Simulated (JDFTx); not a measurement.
# CmAs (Fm-3m) in JDFTx: reference runs

How does CmAs come out in PBE? The cell is run as given.

Program: JDFTx 1.7.0 (patched build). These are calculated values, not measurements. Logs are shortened: lines on timing, memory, paths and dates and some standing lists are left out, and cuts for length are marked. The log counts tension as positive stress, the text compression.

## (1) Starting point

It takes space group Fm-3m (No. 225, cubic). The conventional cell has a = 5.901 Å, b = 5.901 Å, c = 5.901 Å, α = 90.00°, β = 90.00°, γ = 90.00°. Cm (site symmetry m-3m) has 6 As at 2.95 Å as nearest neighbours. As (site symmetry m-3m) has 6 Cm at 2.95 Å as nearest neighbours.

## (2) Single point, PBE, collinear spin, ferromagnetic start

CmAs.in reads:

```
lattice \
    0.0000000000     5.5756369307     5.5756369307 \
    5.5756369307     0.0000000000     5.5756369307 \
    5.5756369307     5.5756369307     0.0000000000
coords-type Lattice
ion Cm     0.5000000000     0.5000000000     0.5000000000 1
ion As     0.0000000000     0.0000000000     0.0000000000 1

ion-species pseudo/Cm.upf
ion-species pseudo/As.upf
elec-cutoff 60 480
elec-ex-corr gga-PBE
kpoint-folding 8 8 8
elec-smearing Fermi 0.0018374661
elec-n-bands 33
spintype z-spin
initial-magnetic-moments Cm 7
elec-initial-magnetization 7 no
electronic-SCF nIterations 100 energyDiffThreshold 1e-09
electronic-minimize nIterations 30 energyDiffThreshold 1e-7
converge-empty-states yes
forces-output-coords Cartesian

dump-name run.$VAR
dump End Ecomponents EigStats BandEigs Kpoints Forces Stress
```

Potentials or basis: unnamed-code-NC-SR-PBE (Cm) + PseudoDojo-SR-PBE-0.5-standard (As).

On the command line:

```bash
$ jdftx -c 1 -i CmAs.in -o CmAs.out
```

Log:

```text
[... set-up lines left out ...]
LCAOMinimize: Iter:   0  F: -394.8758944587108886  |grad|_K:  7.280e-03  alpha:  1.000e+00
	FillingsUpdate:  mu: +1.599781440  nElectrons: 43.000000  magneticMoment: [ Abs: 0.77402  Tot: +0.77400 ]
LCAOMinimize: Iter:   1  F: -396.7588797074409399  |grad|_K:  1.098e-02  alpha:  1.348e-01  linmin: -4.216e-02  cgtest:  5.494e-01
LCAOMinimize: 	Wrong curvature in test step, increasing alphaT to 4.044254e-01.
[... 33 lines of inner loops ...]
LCAOMinimize: Encountered beta<0, resetting CG.
	FillingsUpdate:  mu: +0.560925800  nElectrons: 43.000000  magneticMoment: [ Abs: 7.20128  Tot: +6.98269 ]
LCAOMinimize: Iter:  14  F: -408.4517832225579355  |grad|_K:  3.384e-07  alpha:  6.965e-01  linmin:  1.998e-04  cgtest: -1.767e-03
LCAOMinimize: Converged (|Delta F|<1.000000e-06 for 2 iters).

-------- Electronic minimization -----------
Will mix electronic density at each iteration.
	FillingsUpdate:  mu: +0.560925800  nElectrons: 43.000000  magneticMoment: [ Abs: 7.20128  Tot: +6.98269 ]
	FillingsUpdate:  mu: +0.552726346  nElectrons: 43.000000  magneticMoment: [ Abs: 7.20128  Tot: +6.98269 ]
SCF: Cycle:  0   F: -408.481725247454165   dF: -2.994e-02   |Residual|: 4.361e-02   |deigs|: 8.683e-02
	FillingsUpdate:  mu: +0.549784968  nElectrons: 43.000000  magneticMoment: [ Abs: 7.17449  Tot: +6.96632 ]
SCF: Cycle:  1   F: -408.483312918674528   dF: -1.588e-03   |Residual|: 1.543e-02   |deigs|: 9.596e-03
	FillingsUpdate:  mu: +0.549197892  nElectrons: 43.000000  magneticMoment: [ Abs: 7.15885  Tot: +6.96964 ]
SCF: Cycle:  2   F: -408.483461644454223   dF: -1.487e-04   |Residual|: 6.964e-03   |deigs|: 2.526e-03
	FillingsUpdate:  mu: +0.548976287  nElectrons: 43.000000  magneticMoment: [ Abs: 7.15031  Tot: +6.97254 ]
SCF: Cycle:  3   F: -408.483474697603015   dF: -1.305e-05   |Residual|: 2.906e-03   |deigs|: 1.033e-03
	FillingsUpdate:  mu: +0.548961677  nElectrons: 43.000000  magneticMoment: [ Abs: 7.14890  Tot: +6.97316 ]
SCF: Cycle:  4   F: -408.483477105582438   dF: -2.408e-06   |Residual|: 1.023e-03   |deigs|: 2.062e-04
	FillingsUpdate:  mu: +0.548976264  nElectrons: 43.000000  magneticMoment: [ Abs: 7.14837  Tot: +6.97288 ]
SCF: Cycle:  5   F: -408.483477609364911   dF: -5.038e-07   |Residual|: 3.380e-04   |deigs|: 1.615e-04
	FillingsUpdate:  mu: +0.548992410  nElectrons: 43.000000  magneticMoment: [ Abs: 7.14859  Tot: +6.97275 ]
SCF: Cycle:  6   F: -408.483477774840367   dF: -1.655e-07   |Residual|: 1.465e-04   |deigs|: 1.246e-04
	FillingsUpdate:  mu: +0.549001853  nElectrons: 43.000000  magneticMoment: [ Abs: 7.14876  Tot: +6.97277 ]
SCF: Cycle:  7   F: -408.483477834138796   dF: -5.930e-08   |Residual|: 3.078e-05   |deigs|: 1.530e-04
	FillingsUpdate:  mu: +0.549002108  nElectrons: 43.000000  magneticMoment: [ Abs: 7.14875  Tot: +6.97279 ]
SCF: Cycle:  8   F: -408.483477856863999   dF: -2.273e-08   |Residual|: 2.494e-05   |deigs|: 3.085e-04
	FillingsUpdate:  mu: +0.549003284  nElectrons: 43.000000  magneticMoment: [ Abs: 7.14872  Tot: +6.97279 ]
SCF: Cycle:  9   F: -408.483477866849626   dF: -9.986e-09   |Residual|: 1.739e-05   |deigs|: 3.530e-04
	FillingsUpdate:  mu: +0.549005078  nElectrons: 43.000000  magneticMoment: [ Abs: 7.14869  Tot: +6.97278 ]
SCF: Cycle: 10   F: -408.483477869780415   dF: -2.931e-09   |Residual|: 1.238e-05   |deigs|: 2.514e-04
	FillingsUpdate:  mu: +0.549004775  nElectrons: 43.000000  magneticMoment: [ Abs: 7.14870  Tot: +6.97278 ]
SCF: Cycle: 11   F: -408.483477871349010   dF: -1.569e-09   |Residual|: 2.988e-06   |deigs|: 1.307e-04
	FillingsUpdate:  mu: +0.549004976  nElectrons: 43.000000  magneticMoment: [ Abs: 7.14870  Tot: +6.97278 ]
SCF: Cycle: 12   F: -408.483477871776131   dF: -4.271e-10   |Residual|: 1.538e-06   |deigs|: 7.593e-05
	FillingsUpdate:  mu: +0.549004984  nElectrons: 43.000000  magneticMoment: [ Abs: 7.14870  Tot: +6.97278 ]
SCF: Cycle: 13   F: -408.483477872006972   dF: -2.308e-10   |Residual|: 2.530e-06   |deigs|: 5.664e-05
SCF: Converged (|Delta E|<1.000000e-09 for 2 iters).

Setting wave functions to eigenvectors of Hamiltonian
Converging empty states (this may take a while): |deigs|: 2.051e-04

# Stress tensor in Cartesian coordinates [Eh/a0^3]:
[ -3.79069e-05            0            0  ]
[            0 -3.79069e-05            0  ]
[            0            0 -3.79069e-05  ]

# Ionic positions in lattice coordinates:
ion Cm   0.500000000000000   0.500000000000000   0.500000000000000 1
ion As   0.000000000000000   0.000000000000000   0.000000000000000 1

# Forces in Cartesian coordinates:
force Cm   0.000000000000000   0.000000000000000   0.000000000000000 1
force As  -0.000000000000000  -0.000000000000000   0.000000000000000 1

# Energy components:
   Eewald =     -248.4694360899230787
       EH =      126.2679049821986723
     Eloc =     -386.3535888328272563
      Enl =      -68.9899225954560364
      Exc =      -69.2638603657265008
 Exc_core =       27.5201772274116863
       KE =      210.8053520298671231
-------------------------------------
     Etot =     -408.4833736444554688
       TS =        0.0001042275515285
-------------------------------------
        F =     -408.4834778720069721

IonicMinimize: Iter:   0  F: -408.483477872006972  |grad|_K:       -nan
IonicMinimize: None of the convergence criteria satisfied after 0 iterations.

#--- Lowdin population analysis ---
# oxidation-state Cm +0.226
# magnetic-moments Cm +7.116
# oxidation-state As -0.195
# magnetic-moments As -0.150

Dumping 'run.eigStats' ...
	eMin: -3.728154 at state 20 ( [ +0.000000 +0.500000 +0.500000 ] spin 1 )
	HOMO: +0.548548 at state 46 ( [ +0.000000 +0.375000 +0.375000 ] spin -1 )
	mu  : +0.549005
	LUMO: +0.555433 at state 5 ( [ +0.000000 +0.125000 +0.125000 ] spin 1 )
	eMax: +1.149439 at state 29 ( [ +0.000000 +0.000000 +0.000000 ] spin -1 )
	HOMO-LUMO gap: +0.006885
	Optical gap  : +0.029280 at state 18 ( [ +0.000000 +0.375000 +0.500000 ] spin 1 )
Done!
[note: the HOMO, LUMO and gaps printed at the end count levels as full or empty at half filling, so they show a gap where a level is partly filled]
```

Wall time 7.6 min (1 thread of Intel Xeon 6975P-C (Granite Rapids), shared host); peak memory 0.65 GiB.

Results:

```yaml
Free_energy: -11115.4017 eV
Pressure: 1.1 GPa
Band_gap_on_the_k_mesh: none (metal or under the smearing width)
Net_moment: 6.97 μB per cell
Absolute_moment: 7.15 μB per cell
Site_moments: Cm +7.12; As -0.15 μB
Loewdin_charges: Cm +0.23; As -0.20 e
```

Caveat: the magnetic or orbital state may not be the lowest; spin-orbit coupling is left out, which moves the levels of the heavy elements.
